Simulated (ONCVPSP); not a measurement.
**An ONCV potential for arsenic, from input to tests**

Task: generate the file, and judge it by its errors in other configurations, its logarithmic derivatives, its ghosts and its cutoff.

Program: ONCVPSP 4.0.1. Reference atom: PBEsol, scalar-relativistic, spherical and spin-unpolarised. All values are calculated.

## (1) Settings

Typed settings, in words:

| Item | Value |
| --- | --- |
| element | arsenic (As, Z = 33) |
| type | optimised norm-conserving Vanderbilt (ONCV) |
| frozen core | [Ar] 3d10 |
| valence charge | 5 |
| reference configuration | 4s2 4p3 |
| partial waves | 4s: rc 1.30 bohr, ncon 3, nbas 7, qcut 5.9 1/bohr, 3 projectors, debl 1.4 Ha; 4p: rc 1.80 bohr, ncon 4, nbas 7, qcut 4.8 1/bohr, 2 projectors, debl 0.7 Ha; d scattering state at 0.06 Ha: rc 1.65 bohr, ncon 4, nbas 7, qcut 5 1/bohr, 2 projectors, debl 2 Ha |
| local potential | polynomial inside 1.05 bohr (lpopt 5, dvloc0 4 Ha) |
| core correction | not asked for |

The outer shells as boxes (Hund's rule for the drawing; the calculation is spin-unpolarised):

```
[Ar] core
3d [↑↓][↑↓][↑↓][↑↓][↑↓]
4s [↑↓]
4p [↑ ][↑ ][↑ ]
```

## (2) The generation run

Contents of As.dat:

```
# ATOM AND REFERENCE CONFIGURATION
# atsym  z   nc   nv     iexc    psfile
  As 33.00    6    2  -116133      upf
#
#   n    l    f
    1    0    2.00
    2    0    2.00
    2    1    6.00
    3    0    2.00
    3    1    6.00
    3    2   10.00
    4    0    2.00
    4    1    3.00
#
# PSEUDOPOTENTIAL AND OPTIMIZATION
# lmax
    2
#
#   l,   rc,      ep,       ncon, nbas, qcut
    0    1.30    0.00    3    7    5.90
    1    1.80    0.00    4    7    4.80
    2    1.65    0.06    4    7    5.00
#
# LOCAL POTENTIAL
# lloc, lpopt,  rc(5),   dvloc0
    4    5    1.05    4.00
#
# VANDERBILT-KLEINMAN-BYLANDER PROJECTORs
# l, nproj, debl
    0    3    1.40
    1    2    0.70
    2    2    2.00
#
# MODEL CORE CHARGE
# icmod, fcfact, rcfact
    0    0.00    0.00
#
# LOG DERIVATIVE ANALYSIS
# epsh1, epsh2, depsh
   -2.00    5.00    0.02
#
# OUTPUT GRID
# rlmax, drl
    6.00    0.01
#
# TEST CONFIGURATIONS
# ncnf
    4
# nvcnf
#   n    l    f
    2
    4    0    2.00
    4    1    2.00
#
    2
    4    0    2.00
    4    1    1.00
#
    2
    4    0    2.00
    4    1    0.00
#
    2
    4    0    1.00
    4    1    4.00
#
```

Run with:

```
$ oncvpsp.x < As.dat > As.out
```

The output, As.out (without the consistency checks and plot data):

```text
ONCVPSP  (Optimized Norm-Conservinng Vanderbilt PSeudopotential)
scalar-relativistic version 4.0.1

#   n    l    f        energy (Ha)
    1    0    2.00    -4.3033646E+02
    2    0    2.00    -5.4593339E+01
    2    1    6.00    -4.7884185E+01
    3    0    2.00    -6.9789104E+00
    3    1    6.00    -4.9048089E+00
    3    2   10.00    -1.4935959E+00
    4    0    2.00    -5.3298506E-01
    4    1    3.00    -1.9096982E-01

Reference configufation results
  iterations    24
  all-electron total energy (Ha)   -2.25920662D+03

Begin loop to  construct optimized pseudo wave functions
and semi-local pseudopoentials for all angular momenta

   Wellstate for l =  0  n =  5
     eigenvalue =   0.8670
     asymptotic potential =   1.3670
     half-point radius =  3.2300

   Wellstate for l =  0  n =  6
     eigenvalue =   2.2670
     asymptotic potential =   2.7670
     half-point radius =  3.5257

Calculating optimized projector #   1

 for l=   0

    Fraction of norm inside rc  0.171138
    Optimizing pswf for qcut=   5.90 a_B^-1,  ecut=  17.38 Ha
    Residual kinetic energy error=  3.21D-04 Ha

    Energy error per electron        Cutoff
         Ha          eV             Ha
         0.01000     0.27211        6.84
         0.00100     0.02721        9.87
         0.00010     0.00272       75.46

Calculating optimized projector #   2

 for l=   0

    Fraction of norm inside rc  0.101511
    Optimizing pswf for qcut=   5.90 a_B^-1,  ecut=  17.38 Ha
    Residual kinetic energy error=  1.58D-04 Ha

    Energy error per electron        Cutoff
         Ha          eV             Ha
         0.01000     0.27211        9.24
         0.00100     0.02721       13.35
         0.00010     0.00272       21.10
         0.00001     0.00027      148.19

Calculating optimized projector #   3

 for l=   0

    Fraction of norm inside rc  0.075053
    Optimizing pswf for qcut=   5.90 a_B^-1,  ecut=  17.38 Ha
    Residual kinetic energy error=  5.15D-04 Ha

    Energy error per electron        Cutoff
         Ha          eV             Ha
         0.01000     0.27211       11.32
         0.00100     0.02721       15.96
         0.00010     0.00272       28.13
         0.00001     0.00027      159.72

   Wellstate for l =  1  n =  5
     eigenvalue =   0.5090
     asymptotic potential =   1.0090
     half-point radius =  5.0070

Calculating optimized projector #   1

 for l=   1

    Fraction of norm inside rc  0.257998
    Optimizing pswf for qcut=   4.80 a_B^-1,  ecut=  11.52 Ha
    Residual kinetic energy error=  1.60D-04 Ha

    Energy error per electron        Cutoff
         Ha          eV             Ha
         0.01000     0.27211        2.58
         0.00100     0.02721        8.58
         0.00010     0.00272       12.48
         0.00001     0.00027       37.23

Calculating optimized projector #   2

 for l=   1

    Fraction of norm inside rc  0.155525
    Optimizing pswf for qcut=   4.80 a_B^-1,  ecut=  11.52 Ha
    Residual kinetic energy error=  2.31D-04 Ha

    Energy error per electron        Cutoff
         Ha          eV             Ha
         0.01000     0.27211        2.83
         0.00100     0.02721        8.78
         0.00010     0.00272       20.92
         0.00001     0.00027       58.58

   Wellstate for l =  2  n =  4
     eigenvalue =   0.0600
     asymptotic potential =   0.5600
     half-point radius = 23.3862

   Wellstate for l =  2  n =  5
     eigenvalue =   2.0600
     asymptotic potential =   2.5600
     half-point radius =  3.2009

Calculating optimized projector #   1

 for l=   2

    Fraction of norm inside rc  0.002931
    Optimizing pswf for qcut=   5.00 a_B^-1,  ecut=  12.48 Ha
    Residual kinetic energy error=  8.61D-04 Ha

    Energy error per electron        Cutoff
         Ha          eV             Ha
         0.01000     0.27211        0.78
         0.00100     0.02721       11.63
         0.00010     0.00272       52.48
         0.00001     0.00027       64.38

Calculating optimized projector #   2

 for l=   2

    Fraction of norm inside rc  0.206048
    Optimizing pswf for qcut=   5.00 a_B^-1,  ecut=  12.48 Ha
    Residual kinetic energy error=  2.84D-01 Ha

    Energy error per electron        Cutoff
         Ha          eV             Ha
         0.01000     0.27211       74.66
         0.00100     0.02721       87.99
         0.00010     0.00272      116.09

Construct Vanderbilt / Kleinmman-Bylander projectors

B matrix Hermiticity error, ll=   0
   1   2    9.1248E-05
   1   3   -1.7232E-04
   2   3    7.1936E-05

  Orthonormal projector coefficients  3.2048E+01 -1.1100E+01  3.7087E+00

B matrix Hermiticity error, ll=   1
   1   2    3.0233E-05

  Orthonormal projector coefficients  4.6076E+00  1.1153E+00

B matrix Hermiticity error, ll=   2
   1   2    1.8043E-05

  Orthonormal projector coefficients -1.5109E+01  6.5649E+00

Pseudoatom total energy   -6.152192

Diagnostic tests using Vanderbilt-Kleinman-Bylander pseudopotentials
  1 or more projectors used as specified by nproj input data

   l    rcore       rmatch      e in        delta e   norm test  slope test

   0   1.3002338   1.3397117  -0.5329851  -0.0000799   0.9999537   1.0003336
run_diag: lschvkbbe ERROR   2   1   0  60  8.67014936E-01  7.30313443E-01
   0   1.3002338   1.3397117   0.8670149  -0.1367015   0.0786720   0.1039086
run_diag: lschvkbbe ERROR   3   1   0  60  2.26701494E+00  1.99031344E+00
   0   1.3002338   1.3397117   2.2670149  -0.2767015   0.1776407   0.2188866

   1   1.8068013   1.8616597  -0.1909698   0.0000004   1.0000264   1.0000052
   1   1.8068013   1.8616597   0.5090302   0.0000041   1.0001214   1.0001214

   2   1.6517362   1.7018865   0.0600000   0.0000116   1.0004754   1.0004754
run_diag: lschvkbbe ERROR   2   3   2  60  2.05999998E+00  1.80399998E+00
   2   1.6517362   1.7018865   2.0600000  -0.2560000   1.2095259   2.1037736

 Testing for bound ghosts
   n   l    E NL Schr. Eq   E Basis Diag.   E Cutoff

       0                       -7.009062    153.44  WARNING - GHOST(-)
   1   0       -0.533065       -0.501373    153.44

   2   1       -0.190969       -0.176415     67.53

       2                       -0.687708     93.12  WARNING - GHOST(-)

 Testing for highly-localized positive-energy ghosts
       l    <radius>/rc     E Basis Diag.   E Cutoff

       0        0.776789      147.151296    153.44  WARNING - GHOST(+)

Test configuration 0

   n   l     f        eae           eps        diff
   1   0  2.0000 -430.33645609
   2   0  2.0000  -54.59333899
   2   1  6.0000  -47.88418540
   3   0  2.0000   -6.97891045
   3   1  6.0000   -4.90480894
   3   2 10.0000   -1.49359592
   4   0  2.0000   -0.53298506   -0.53306500   -7.99D-05
   4   1  3.0000   -0.19096982   -0.19096942    4.01D-07

    Total energies and differences
      AE_ref= -2.25920662D+03  AE_tst= -2.25920662D+03  dif=  0.00D+00
      PS_ref= -6.15219193D+00  PS_tst= -6.15219193D+00  dif=  1.78D-15
      PSP excitation error= -1.78D-15

Test configuration 1

   n   l     f        eae           eps        diff
   1   0  2.0000 -430.70007122
   2   0  2.0000  -54.95402540
   2   1  6.0000  -48.24525576
   3   0  2.0000   -7.33851464
   3   1  6.0000   -5.26437289
   3   2 10.0000   -1.85242548
   4   0  2.0000   -0.85928805   -0.85969046   -4.02D-04
   4   1  2.0000   -0.49084431   -0.49122580   -3.81D-04

    Total energies and differences
      AE_ref= -2.25920662D+03  AE_tst= -2.25887006D+03  dif=  3.37D-01
      PS_ref= -6.15219193D+00  PS_tst= -5.81543004D+00  dif=  3.37D-01
      PSP excitation error= -2.02D-04

Test configuration 2

   n   l     f        eae           eps        diff
   1   0  2.0000 -431.13499770
   2   0  2.0000  -55.38271398
   2   1  6.0000  -48.67472718
   3   0  2.0000   -7.76472608
   3   1  6.0000   -5.69044012
   3   2 10.0000   -2.27687320
   4   0  2.0000   -1.23077025   -1.23168357   -9.13D-04
   4   1  1.0000   -0.83408751   -0.83523348   -1.15D-03

    Total energies and differences
      AE_ref= -2.25920662D+03  AE_tst= -2.25821072D+03  dif=  9.96D-01
      PS_ref= -6.15219193D+00  PS_tst= -5.15524665D+00  dif=  9.97D-01
      PSP excitation error= -1.04D-03

Test configuration 3

   n   l     f        eae           eps        diff
   1   0  2.0000 -431.62955638
   2   0  2.0000  -55.86714637
   2   1  6.0000  -49.16040720
   3   0  2.0000   -8.24496908
   3   1  6.0000   -6.17039399
   3   2 10.0000   -2.75414620
   4   0  2.0000   -1.63395919   -1.63461807   -6.59D-04

    Total energies and differences
      AE_ref= -2.25920662D+03  AE_tst= -2.25719190D+03  dif=  2.01D+00
      PS_ref= -6.15219193D+00  PS_tst= -4.13485884D+00  dif=  2.02D+00
      PSP excitation error= -2.61D-03

Test configuration 4

   n   l     f        eae           eps        diff
   1   0  2.0000 -430.39967434
   2   0  2.0000  -54.65449232
   2   1  6.0000  -47.94522420
   3   0  2.0000   -7.04144490
   3   1  6.0000   -4.96706737
   3   2 10.0000   -1.55427371
   4   0  1.0000   -0.56523957   -0.56492098    3.19D-04
   4   1  4.0000   -0.21462366   -0.21456505    5.86D-05

    Total energies and differences
      AE_ref= -2.25920662D+03  AE_tst= -2.25886026D+03  dif=  3.46D-01
      PS_ref= -6.15219193D+00  PS_tst= -5.80588349D+00  dif=  3.46D-01
      PSP excitation error=  5.24D-05
```

Wall time 3 s (1 thread of AMD EPYC 9R45, shared host).

All-electron and pseudo partial waves u(r) = r·R(r), from the program's wave files:

| r (bohr) | 4s AE | 4s PS |
| --- | --- | --- |
| 0.090 | 0.1475 | 0.0063 |
| 0.180 | 0.1778 | 0.0167 |
| 0.270 | -0.0943 | 0.0343 |
| 0.360 | -0.3112 | 0.0610 |
| 0.450 | -0.3775 | 0.0979 |
| 0.540 | -0.3194 | 0.1454 |
| 0.630 | -0.1881 | 0.2037 |
| 0.720 | -0.0251 | 0.2719 |
| 0.810 | 0.1417 | 0.3472 |
| 0.900 | 0.2966 | 0.4248 |
| 0.990 | 0.4315 | 0.5005 |
| 1.080 | 0.5433 | 0.5721 |
| 1.170 | 0.6320 | 0.6389 |
| 1.260 | 0.6990 | 0.6993 |
| 1.350 | 0.7469 | 0.7469 |
| 1.440 | 0.7778 | 0.7778 |
| 1.530 | 0.7945 | 0.7945 |
| 1.620 | 0.7992 | 0.7992 |
| 1.710 | 0.7941 | 0.7941 |
| 1.800 | 0.7810 | 0.7810 |
| 1.890 | 0.7617 | 0.7616 |
| 1.980 | 0.7375 | 0.7375 |
| 2.070 | 0.7098 | 0.7098 |
| 2.160 | 0.6796 | 0.6796 |
| 2.250 | 0.6478 | 0.6477 |
| 2.340 | 0.6150 | 0.6149 |

## (3) Transferability, from the output's test configurations

Energies count from the reference configuration 4s2 4p3; the error is all-electron less pseudo.

```csv
valence configuration,charge,ΔE all-electron (eV),error AE − PS (meV)
4s2 4p2,+1,9.158,-5.5
4s2 4p1,+2,27.100,-28
4s2 4p0,+3,54.823,-71
4s1 4p4,0,9.425,+1.4
```

## (4) Logarithmic derivatives

Taken from the files of the generation run. The phase is arctan(r·R′/R) of the radial function R, unwrapped, with energies in Ha. A pole is an energy at which the radial function vanishes at the test radius. The pseudo phase is shifted by a multiple of π to meet the all-electron one at the reference energy. Levels narrower than the energy grid can be missing from the poles. The last column is the largest difference on the grid between −0.5 and +0.5 Ha.

```tsv
channel	radius (bohr)	reference (Ha)	poles AE	poles PS	window around the reference with phases within 0.05 rad (Ha)	largest difference near zero (rad)
s	1.32	-0.53	none	none	the whole range	0.000
p	1.83	-0.19	2.15	2.13	below 3.5	0.000
d	1.67	0.06	-1.39, 4.52	-0.66	above -0.5	0.022
```

Phases (rad) along the scan:

| E (Ha) | d AE | d PS | s AE | s PS |
| --- | --- | --- | --- | --- |
| -1.98 | 0.972 | 1.217 | 0.810 | 0.810 |
| -1.62 | -0.425 | 1.175 | 0.668 | 0.668 |
| -1.26 | -1.716 | 1.111 | 0.475 | 0.475 |
| -0.90 | -1.897 | 0.936 | 0.221 | 0.221 |
| -0.54 | -2.018 | -1.925 | -0.083 | -0.083 |
| -0.18 | -2.156 | -2.151 | -0.391 | -0.392 |
| 0.18 | -2.355 | -2.355 | -0.654 | -0.655 |
| 0.54 | -2.681 | -2.672 | -0.856 | -0.857 |
| 0.90 | -3.181 | -3.165 | -1.005 | -1.005 |
| 1.26 | -3.705 | -3.695 | -1.116 | -1.116 |
| 1.62 | -4.060 | -4.058 | -1.199 | -1.199 |
| 1.98 | -4.271 | -4.271 | -1.264 | -1.264 |
| 2.34 | -4.402 | -4.401 | -1.316 | -1.316 |
| 2.70 | -4.490 | -4.487 | -1.359 | -1.359 |
| 3.06 | -4.554 | -4.548 | -1.394 | -1.394 |
| 3.42 | -4.603 | -4.594 | -1.424 | -1.424 |
| 3.78 | -4.644 | -4.630 | -1.450 | -1.450 |
| 4.14 | -4.679 | -4.659 | -1.474 | -1.474 |
| 4.50 | -4.710 | -4.683 | -1.494 | -1.494 |
| 4.86 | -4.740 | -4.704 | -1.513 | -1.513 |

## (5) Plane-wave cutoff and ghosts

Read off the output, the cutoffs (Ha) at which the residual kinetic energy of the hardest occupied pseudo-wave falls to 1 and 0.1 mHa per electron: 9.9 Ha and 75 Ha.

The program's own ghost test: GHOST(-) flagged for s at -190.7 eV, d at -18.7 eV; GHOST(+) flagged for s at 4004.2 eV.

Cutoff (Ha) at which the first wave of each channel reaches a given error (Ha per electron):

| error | s | p | d |
| --- | --- | --- | --- |
| 1.0e-02 | 6.8 | 2.6 | 0.8 |
| 3.2e-03 | 8.5 | 6.3 | 2.2 |
| 1.0e-03 | 9.9 | 8.6 | 11.6 |
| 3.2e-04 | 17.6 | 10.6 | 27.6 |
| 1.0e-04 | 75.5 | 12.5 | 52.5 |
| 3.2e-05 | 105.8 | 23.4 | 59.5 |

## (6) Results

```
                                                quantity                                                         value
  cutoffs for 1 and 0.1 mHa per electron, occupied waves                                              9.9 Ha and 75 Ha
                                            bound ghosts                               s at -190.73 eV, d at -18.71 eV
                                          GHOST(+) flags  none at low energy (1 near or above the test basis's cutoff)
                            largest test error (AE − PS)                                          -71 meV, for 4s2 4p0
largest phase difference near zero energy, channels read                                                     0.022 rad
```

What this shows: A bound ghost (s, d) makes it unfit for use: electrons can fall into a state that the atom doesn't have. Close by lies the frozen 3s level (-189.9 eV). By total energies transferability is fair: the largest error is 71 meV on 54.8 eV, for 4s2 4p0. That test lies far up in energy; among those under 40 eV, nearer to bonding, the largest error is 28 meV. By its cutoff, 9.9 Ha for the looser tolerance, it is soft on the atom at that tolerance. The tighter tolerance needs 75 Ha, and converged work needs a cutoff nearer that. At the looser tolerance the 4s wave is the slowest; 4p needs 9 Ha. That counts occupied waves only; other projectors can need more. Near zero energy the phases of the channels with partial waves agree within 0.022 rad. These are tests on the free atom; a crystal test is still owed.
